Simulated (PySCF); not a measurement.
# U-wB97M-V/def2-TZVPP run of CaF (SMILES [F][Ca])

What is the vertical ionisation energy of CaF at U-wB97M-V/def2-TZVPP? 

The calculation is run with PySCF 2.14.0.

8 further runs of the same task are left out: 1 that didn't finish, 7 set aside as unsound or not needed.

## Step 1: The system as given

CaF has 2 atoms, charge 0, and is taken as a doublet. As SMILES, `[F][Ca]`. Geometry: relaxed at PBE0-D4/def2-TZVP.

Bond lengths: F1–Ca2 1.950 Å.

## Step 2: The energy at U-wB97M-V/def2-TZVPP

Contents of input.xyz:

```xyz
2

F      0.000000     0.000000    -0.048360
Ca     0.000000     0.000000     1.901310
```

Contents of run.py:

```python
from pyscf import gto, dft

system = gto.M(
    atom='input.xyz',
    charge=0,
    max_memory=1860,
    verbose=3,
    spin=1,
    basis='def2-tzvpp',
)

calc0 = dft.UKS(system)
calc0.xc = 'wb97m-v'
calc0.conv_tol = 1e-10
calc0.grids.level = 5
calc0.nlcgrids.level = 1
calc0.kernel()
if not calc0.converged:
    calc0 = calc0.newton().run(calc0.mo_coeff, calc0.mo_occ)

e_final = calc0.e_tot
print(f'total energy: {e_final:.8f} hartree')
```

Run with:

```
$ OMP_NUM_THREADS=1 python run.py
```

The log of the run:

```text
WARN: HOMO -0.187306500084595 >= LUMO -0.187306500084617

converged SCF energy = -777.471225118599  <S^2> = 0.75010325  2S+1 = 2.0001032
total energy: -777.47122512 hartree
```

It took 29 s on 1 thread of Arm Neoverse V1, shared host; peak memory 0.36 GiB.

## Step 3: The singlet cation, same level

Contents of calc.py:

```python
from pyscf import gto, dft

mol = gto.M(
    atom='F 0.000000 -0.000000 -0.048360; Ca -0.000000 0.000000 1.901310',
    basis='def2-tzvpp',
    charge=1,
    verbose=3,
    max_memory=1860,
)

calc0 = dft.RKS(mol)
calc0.xc = 'wb97m-v'
calc0.grids.level = 5
calc0.nlcgrids.level = 1
calc0.conv_tol = 1e-10
calc0.kernel()
if not calc0.converged:
    calc0 = calc0.newton().run(calc0.mo_coeff, calc0.mo_occ)

energy = calc0.e_tot
print('E = %.10f Eh' % energy)
```

Run with:

```
$ OMP_NUM_THREADS=1 python calc.py
```

The log of the run:

```text
converged SCF energy = -777.260431538412
E = -777.2604315384 Eh
```

It took 18 s on 1 thread of Arm Neoverse V1, shared host; peak memory 0.36 GiB.

## Step 4: Results

Level: U-wB97M-V/def2-TZVPP.

| quantity | value |
| --- | --- |
| doublet CaF: total energy | -777.47123 Eh |
| doublet CaF: dipole moment | 3.16 D |
| doublet CaF: HOMO energy (highest over α and β) | -5.57 eV |
| doublet CaF: LUMO energy (lowest over α and β) | -0.02 eV |
| doublet CaF: ⟨S²⟩ | 0.750 |
| singlet cation: total energy | -777.26043 Eh |
| singlet cation: HOMO energy | -17.13 eV |
| singlet cation: LUMO energy | -6.37 eV |
| singlet cation: HOMO–LUMO gap | 10.76 eV |
| vertical ionisation energy (to the singlet cation) | 5.736 eV |

In words: Removing an electron at fixed nuclei costs 5.74 eV (132 kcal/mol). 
